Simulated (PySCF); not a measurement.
# CH₉BN₂Si: core binding energies at several levels of theory, part 2 of 4

PySCF 2.14.0. Atoms count from 0. Earlier steps stand in the parts before.

### Step 5. Core holes by ΔSCF: PBE0, X2C

Job settings and geometry (Å):

```
{"job": {"kind": "xps", "xc": "PBE0"}, "charge": 0, "multiplicity": 1}
B      1.806228    -1.596807    -0.544116
N      0.651889    -0.835071    -0.756847
Si     0.022607     0.481985     0.232994
C     -1.532288    -0.004450     1.150503
N     -0.409985     1.756047    -0.855079
H      2.514653    -1.348566     0.406851
H      2.087506    -2.492710    -1.310819
H      0.089624    -1.066834    -1.572592
H      1.117797     0.779799     1.205590
H     -2.328725    -0.298425     0.449252
H     -1.908862     0.827751     1.766805
H     -1.331392    -0.853575     1.821420
H     -1.102169     2.438933    -0.568515
H      0.302811     2.191682    -1.430415
```

With the program's defaults for keys left out, this is: delta-SCF UKS PBE0, pcX-2 on the ionised atom, pcseg-1 elsewhere, spin-free X2C.

The log of the run:

```text
ground state, core basis on atom 0 (B), 150 functions
  cycle   1  E = -467.65570469  |g| = 5.12e-01
  cycle   2  E = -467.62827212  |g| = 6.24e-01
  cycle   3  E = -467.71650848  |g| = 7.26e-02
  cycle   4  E = -467.71772406  |g| = 2.51e-02
  cycle   5  E = -467.71786782  |g| = 6.94e-03
  cycle   6  E = -467.71787694  |g| = 2.05e-03
  cycle   7  E = -467.71787914  |g| = 5.47e-04
  cycle   8  E = -467.71788040  |g| = 8.70e-05
  E(ground) = -467.71772279 Eh
hole in B 1s of atom 0
  cycle   1  E = -460.13881378  |g| = 1.16e+00
  cycle   2  E = -458.31756971  |g| = 1.76e+00
  cycle   3  E = -460.25955537  |g| = 7.57e-01
  cycle   4  E = -460.51399923  |g| = 2.26e-01
  cycle   5  E = -460.53998582  |g| = 1.57e-01
  cycle   6  E = -460.54978755  |g| = 5.70e-02
  cycle   7  E = -460.55134627  |g| = 1.71e-02
  cycle   8  E = -460.55155851  |g| = 7.18e-03
  cycle   9  E = -460.55166155  |g| = 4.48e-03
  cycle  10  E = -460.55177037  |g| = 2.65e-03
  cycle  11  E = -460.55180599  |g| = 8.18e-04
  cycle  12  E = -460.55180706  |g| = 1.89e-04
  E(ion) = -460.55164097 Eh   <S^2> = 0.8186   hole on atom = 1.000   binding energy = 194.999 eV
ground state, core basis on atom 1 (N), 150 functions
  cycle   1  E = -467.73561206  |g| = 7.34e-02
  cycle   2  E = -467.73552933  |g| = 2.82e-02
  cycle   3  E = -467.73547905  |g| = 3.26e-02
  cycle   4  E = -467.73569821  |g| = 1.30e-03
  cycle   5  E = -467.73569946  |g| = 1.24e-04
  E(ground) = -467.73554815 Eh
hole in N 1s of atom 1
  cycle   1  E = -452.18503774  |g| = 1.87e+00
  cycle   2  E = -451.81013318  |g| = 1.90e+00
  cycle   3  E = -452.86406956  |g| = 2.82e-01
  cycle   4  E = -452.88811528  |g| = 9.39e-02
  cycle   5  E = -452.89158101  |g| = 3.16e-02
  cycle   6  E = -452.89199527  |g| = 5.22e-03
  cycle   7  E = -452.89200834  |g| = 2.30e-03
  cycle   8  E = -452.89201238  |g| = 7.61e-04
  cycle   9  E = -452.89201311  |g| = 2.51e-04
  E(ion) = -452.89182535 Eh   <S^2> = 0.7610   hole on atom = 1.000   binding energy = 403.918 eV
ground state, core basis on atom 2 (Si), 161 functions
  cycle   1  E = -467.79888969  |g| = 2.12e-01
  cycle   2  E = -467.79884606  |g| = 5.07e-02
  cycle   3  E = -467.79868680  |g| = 5.35e-02
  cycle   4  E = -467.79926017  |g| = 9.57e-03
  cycle   5  E = -467.79927798  |g| = 7.72e-04
  cycle   6  E = -467.79927858  |g| = 7.30e-05
  E(ground) = -467.79914388 Eh
hole in Si 1s of atom 2
  cycle   1  E = -398.93552696  |g| = 4.39e+00
  cycle   2  E = -399.31120523  |g| = 1.92e+00
  cycle   3  E = -399.82067644  |g| = 6.01e-01
  cycle   4  E = -399.98723172  |g| = 1.99e-01
  cycle   5  E = -400.00481474  |g| = 6.76e-02
  cycle   6  E = -400.00686205  |g| = 9.89e-03
  cycle   7  E = -400.00690208  |g| = 3.21e-03
  cycle   8  E = -400.00690758  |g| = 9.74e-04
  cycle   9  E = -400.00690803  |g| = 3.13e-04
  E(ion) = -400.00684455 Eh   <S^2> = 0.7517   hole on atom = 1.000   binding energy = 1844.722 eV
hole in Si 2p of atom 2
  cycle   1  E = -463.54902968  |g| = 1.23e+00
  cycle   2  E = -463.55068238  |g| = 9.75e-01
  cycle   3  E = -463.85245966  |g| = 2.02e-01
  cycle   4  E = -463.87242521  |g| = 6.44e-02
  cycle   5  E = -463.87381770  |g| = 3.11e-02
  cycle   6  E = -463.87427165  |g| = 3.04e-03
  cycle   7  E = -463.87427673  |g| = 9.67e-04
  cycle   8  E = -463.87427680  |g| = 4.80e-04
  E(ion) = -463.87420686 Eh   <S^2> = 0.7522   hole on atom = 1.002   binding energy = 106.803 eV
  2p3/2 = 106.575 eV   2p1/2 = 107.192 eV
ground state, core basis on atom 3 (C), 150 functions
  cycle   1  E = -467.72281485  |g| = 5.89e-02
  cycle   2  E = -467.72282098  |g| = 1.62e-02
  cycle   3  E = -467.72282317  |g| = 1.64e-02
  cycle   4  E = -467.72288466  |g| = 2.02e-03
  cycle   5  E = -467.72288396  |g| = 3.02e-04
  E(ground) = -467.72290581 Eh
hole in C 1s of atom 3
  cycle   1  E = -456.51723283  |g| = 1.51e+00
  cycle   2  E = -456.23505309  |g| = 1.53e+00
  cycle   3  E = -457.05236801  |g| = 2.35e-01
  cycle   4  E = -457.07243827  |g| = 7.82e-02
  cycle   5  E = -457.07493598  |g| = 2.29e-02
  cycle   6  E = -457.07516913  |g| = 4.07e-03
  cycle   7  E = -457.07517924  |g| = 2.36e-03
  cycle   8  E = -457.07518301  |g| = 1.09e-03
  cycle   9  E = -457.07518421  |g| = 4.05e-04
  E(ion) = -457.07514498 Eh   <S^2> = 0.7624   hole on atom = 1.000   binding energy = 289.740 eV
ground state, core basis on atom 4 (N), 150 functions
  cycle   1  E = -467.73667763  |g| = 7.26e-02
  cycle   2  E = -467.73664951  |g| = 2.12e-02
  cycle   3  E = -467.73662219  |g| = 2.41e-02
  cycle   4  E = -467.73674663  |g| = 1.37e-03
  cycle   5  E = -467.73674483  |g| = 2.70e-04
  E(ground) = -467.73645710 Eh
hole in N 1s of atom 4
  cycle   1  E = -452.19318107  |g| = 1.87e+00
  cycle   2  E = -451.91860944  |g| = 1.82e+00
  cycle   3  E = -452.86310590  |g| = 2.59e-01
  cycle   4  E = -452.88339051  |g| = 7.34e-02
  cycle   5  E = -452.88555810  |g| = 2.72e-02
  cycle   6  E = -452.88586270  |g| = 6.49e-03
  cycle   7  E = -452.88588392  |g| = 2.13e-03
  cycle   8  E = -452.88588660  |g| = 7.69e-04
  cycle   9  E = -452.88588774  |g| = 3.07e-04
  E(ion) = -452.88569810 Eh   <S^2> = 0.7602   hole on atom = 1.000   binding energy = 404.110 eV
```

It took 28 s on 1 thread of Intel Xeon 6975P-C, shared host; peak memory 0.68 GiB.

Binding energies by hole, beside the orbital energy of the ground state; the difference holds orbital relaxation and, for a density functional, its self-interaction error:

```csv
hole,stands for,environment,ΔSCF (eV; 2p as the shell's mean),−ε (eV),⟨S²⟩
B1s on B0,B0,"boron bonded to N, 2 H",195.00,184.1,0.819
N1s on N1,N1,"nitrogen bonded to B, Si, H",403.92,391.3,0.761
Si1s on Si2,Si2,"silicon bonded to C, 2 N, H",1844.72,1806.8,0.752
Si2p on Si2,Si2,"silicon bonded to C, 2 N, H",106.78,99.6,0.752
C1s on C3,C3,methyl carbon bonded to Si,289.74,277.9,0.762
N1s on N4,N4,"nitrogen bonded to Si, 2 H",404.11,391.1,0.760
```

With the spin-orbit splitting: Si2 2p3/2 106.57, 2p1/2 107.19 eV. The table gives each 2p level as the mean over the whole 2p shell (two parts 2p3/2, one part 2p1/2), which differs a little from the single hole in the log.

### Step 6. X-ray photoelectron lines: PBE, X2C

Settings changed since step 5:

```diff
@@ -1,2 +1,2 @@
-{"job": {"kind": "xps", "xc": "PBE0"}, "charge": 0, "multiplicity": 1}
+{"job": {"kind": "xps", "xc": "PBE"}, "charge": 0, "multiplicity": 1}
 B      1.806228    -1.596807    -0.544116
```

Level: delta-SCF UKS PBE, pcX-2 on the ionised atom, pcseg-1 elsewhere, spin-free X2C.

The log of the run:

```text
ground state, core basis on atom 0 (B), 150 functions
  cycle   1  E = -467.54766775  |g| = 6.92e-01
  cycle   2  E = -467.33454252  |g| = 1.16e+00
  cycle   3  E = -467.65827637  |g| = 1.65e-01
  cycle   4  E = -467.66543411  |g| = 4.57e-02
  cycle   5  E = -467.66586624  |g| = 1.92e-02
  cycle   6  E = -467.66595129  |g| = 5.44e-03
  cycle   7  E = -467.66595855  |g| = 1.76e-03
  cycle   8  E = -467.66595864  |g| = 2.94e-04
  E(ground) = -467.66574721 Eh
hole in B 1s of atom 0
  cycle   1  E = -460.09890201  |g| = 1.17e+00
  cycle   2  E = -457.78845870  |g| = 2.03e+00
  cycle   3  E = -460.16453832  |g| = 8.43e-01
  cycle   4  E = -460.46594809  |g| = 2.92e-01
  cycle   5  E = -460.47117978  |g| = 3.05e-01
  cycle   6  E = -460.51334091  |g| = 9.24e-02
  cycle   7  E = -460.51759987  |g| = 2.09e-02
  cycle   8  E = -460.51783035  |g| = 8.67e-03
  cycle   9  E = -460.51788298  |g| = 3.81e-03
  cycle  10  E = -460.51789983  |g| = 2.04e-03
  cycle  11  E = -460.51790577  |g| = 7.78e-04
  cycle  12  E = -460.51790588  |g| = 2.13e-04
  E(ion) = -460.51767846 Eh   <S^2> = 0.8158   hole on atom = 1.000   binding energy = 194.509 eV
ground state, core basis on atom 1 (N), 150 functions
  cycle   1  E = -467.68279151  |g| = 9.22e-02
  cycle   2  E = -467.68235709  |g| = 5.18e-02
  cycle   3  E = -467.68194772  |g| = 6.84e-02
  cycle   4  E = -467.68293722  |g| = 5.75e-03
  cycle   5  E = -467.68294662  |g| = 5.51e-04
  cycle   6  E = -467.68294765  |g| = 2.06e-04
  E(ground) = -467.68274335 Eh
hole in N 1s of atom 1
  cycle   1  E = -452.14174568  |g| = 1.89e+00
  cycle   2  E = -450.49551609  |g| = 2.58e+00
  cycle   3  E = -452.67723135  |g| = 6.18e-01
  cycle   4  E = -452.72541482  |g| = 5.19e-01
  cycle   5  E = -452.84356430  |g| = 1.15e-01
  cycle   6  E = -452.84932942  |g| = 2.40e-02
  cycle   7  E = -452.84959137  |g| = 9.78e-03
  cycle   8  E = -452.84964113  |g| = 1.85e-03
  cycle   9  E = -452.84964243  |g| = 4.43e-04
  E(ion) = -452.84938493 Eh   <S^2> = 0.7590   hole on atom = 1.000   binding energy = 403.636 eV
ground state, core basis on atom 2 (Si), 161 functions
  cycle   1  E = -467.74673598  |g| = 2.71e-01
  cycle   2  E = -467.74629159  |g| = 7.66e-02
  cycle   3  E = -467.74493997  |g| = 1.04e-01
  cycle   4  E = -467.74711192  |g| = 2.58e-02
  cycle   5  E = -467.74725277  |g| = 2.94e-03
  cycle   6  E = -467.74725596  |g| = 3.91e-04
  E(ground) = -467.74708410 Eh
hole in Si 1s of atom 2
  cycle   1  E = -398.91658004  |g| = 4.42e+00
  cycle   2  E = -398.51257382  |g| = 2.51e+00
  cycle   3  E = -399.32210054  |g| = 1.06e+00
  cycle   4  E = -399.91293921  |g| = 4.09e-01
  cycle   5  E = -399.96422739  |g| = 2.71e-01
  cycle   6  E = -399.99750207  |g| = 4.14e-02
  cycle   7  E = -399.99814999  |g| = 1.78e-02
  cycle   8  E = -399.99828914  |g| = 6.91e-03
  cycle   9  E = -399.99830954  |g| = 1.38e-03
  cycle  10  E = -399.99831054  |g| = 2.29e-04
  E(ion) = -399.99823137 Eh   <S^2> = 0.7513   hole on atom = 1.000   binding energy = 1843.540 eV
hole in Si 2p of atom 2
  cycle   1  E = -463.50572092  |g| = 1.24e+00
  cycle   2  E = -463.12522566  |g| = 1.37e+00
  cycle   3  E = -463.76501513  |g| = 3.50e-01
  cycle   4  E = -463.82576549  |g| = 1.42e-01
  cycle   5  E = -463.83176465  |g| = 7.99e-02
  cycle   6  E = -463.83483766  |g| = 1.22e-02
  cycle   7  E = -463.83491645  |g| = 3.76e-03
  cycle   8  E = -463.83492228  |g| = 1.57e-03
  cycle   9  E = -463.83492341  |g| = 3.55e-04
  E(ion) = -463.83483494 Eh   <S^2> = 0.7515   hole on atom = 1.002   binding energy = 106.458 eV
  2p3/2 = 106.223 eV   2p1/2 = 106.847 eV
ground state, core basis on atom 3 (C), 150 functions
  cycle   1  E = -467.67048757  |g| = 7.46e-02
  cycle   2  E = -467.67036969  |g| = 3.25e-02
  cycle   3  E = -467.67032268  |g| = 3.64e-02
  cycle   4  E = -467.67062770  |g| = 6.75e-03
  cycle   5  E = -467.67064088  |g| = 1.10e-03
  cycle   6  E = -467.67064147  |g| = 4.31e-04
  E(ground) = -467.67064843 Eh
hole in C 1s of atom 3
  cycle   1  E = -456.47566299  |g| = 1.52e+00
  cycle   2  E = -455.56084158  |g| = 1.98e+00
  cycle   3  E = -456.97950259  |g| = 3.53e-01
  cycle   4  E = -457.01075271  |g| = 2.33e-01
  cycle   5  E = -457.03361240  |g| = 6.46e-02
  cycle   6  E = -457.03541490  |g| = 1.51e-02
  cycle   7  E = -457.03553530  |g| = 4.92e-03
  cycle   8  E = -457.03554381  |g| = 2.65e-03
  cycle   9  E = -457.03554684  |g| = 4.40e-04
  E(ion) = -457.03547661 Eh   <S^2> = 0.7602   hole on atom = 1.000   binding energy = 289.398 eV
ground state, core basis on atom 4 (N), 150 functions
  cycle   1  E = -467.68428650  |g| = 9.03e-02
  cycle   2  E = -467.68412239  |g| = 3.37e-02
  cycle   3  E = -467.68381495  |g| = 5.11e-02
  cycle   4  E = -467.68436111  |g| = 2.09e-03
  cycle   5  E = -467.68436182  |g| = 6.45e-04
  cycle   6  E = -467.68436246  |g| = 1.78e-04
  E(ground) = -467.68397459 Eh
hole in N 1s of atom 4
  cycle   1  E = -452.15056099  |g| = 1.88e+00
  cycle   2  E = -449.33230178  |g| = 2.62e+00
  cycle   3  E = -452.54655489  |g| = 6.74e-01
  cycle   4  E = -452.80044867  |g| = 2.65e-01
  cycle   5  E = -452.83621475  |g| = 1.36e-01
  cycle   6  E = -452.84280229  |g| = 7.04e-02
  cycle   7  E = -452.84500722  |g| = 9.98e-03
  cycle   8  E = -452.84505006  |g| = 3.15e-03
  cycle   9  E = -452.84505599  |g| = 1.14e-03
  cycle  10  E = -452.84505746  |g| = 3.40e-04
  E(ion) = -452.84480291 Eh   <S^2> = 0.7583   hole on atom = 1.000   binding energy = 403.794 eV
```

Run time: 17 s. Hardware: 1 thread of Intel Xeon 6975P-C, shared host; peak memory 0.57 GiB.

The holes in one table. −ε is the ground-state orbital energy:

```csv
hole,stands for,environment,ΔSCF (eV; 2p as the shell's mean),−ε (eV),⟨S²⟩
B1s on B0,B0,"boron bonded to N, 2 H",194.51,176.5,0.816
N1s on N1,N1,"nitrogen bonded to B, Si, H",403.64,380.5,0.759
Si1s on Si2,Si2,"silicon bonded to C, 2 N, H",1843.54,1783.7,0.751
Si2p on Si2,Si2,"silicon bonded to C, 2 N, H",106.43,94.1,0.751
C1s on C3,C3,methyl carbon bonded to Si,289.40,268.8,0.760
N1s on N4,N4,"nitrogen bonded to Si, 2 H",403.79,380.3,0.758
```

With the spin-orbit splitting: Si2 2p3/2 106.22, 2p1/2 106.85 eV. The table gives each 2p level as the mean over the whole 2p shell (two parts 2p3/2, one part 2p1/2), which differs a little from the single hole in the log.

(Part 2 of 4 ends here.)
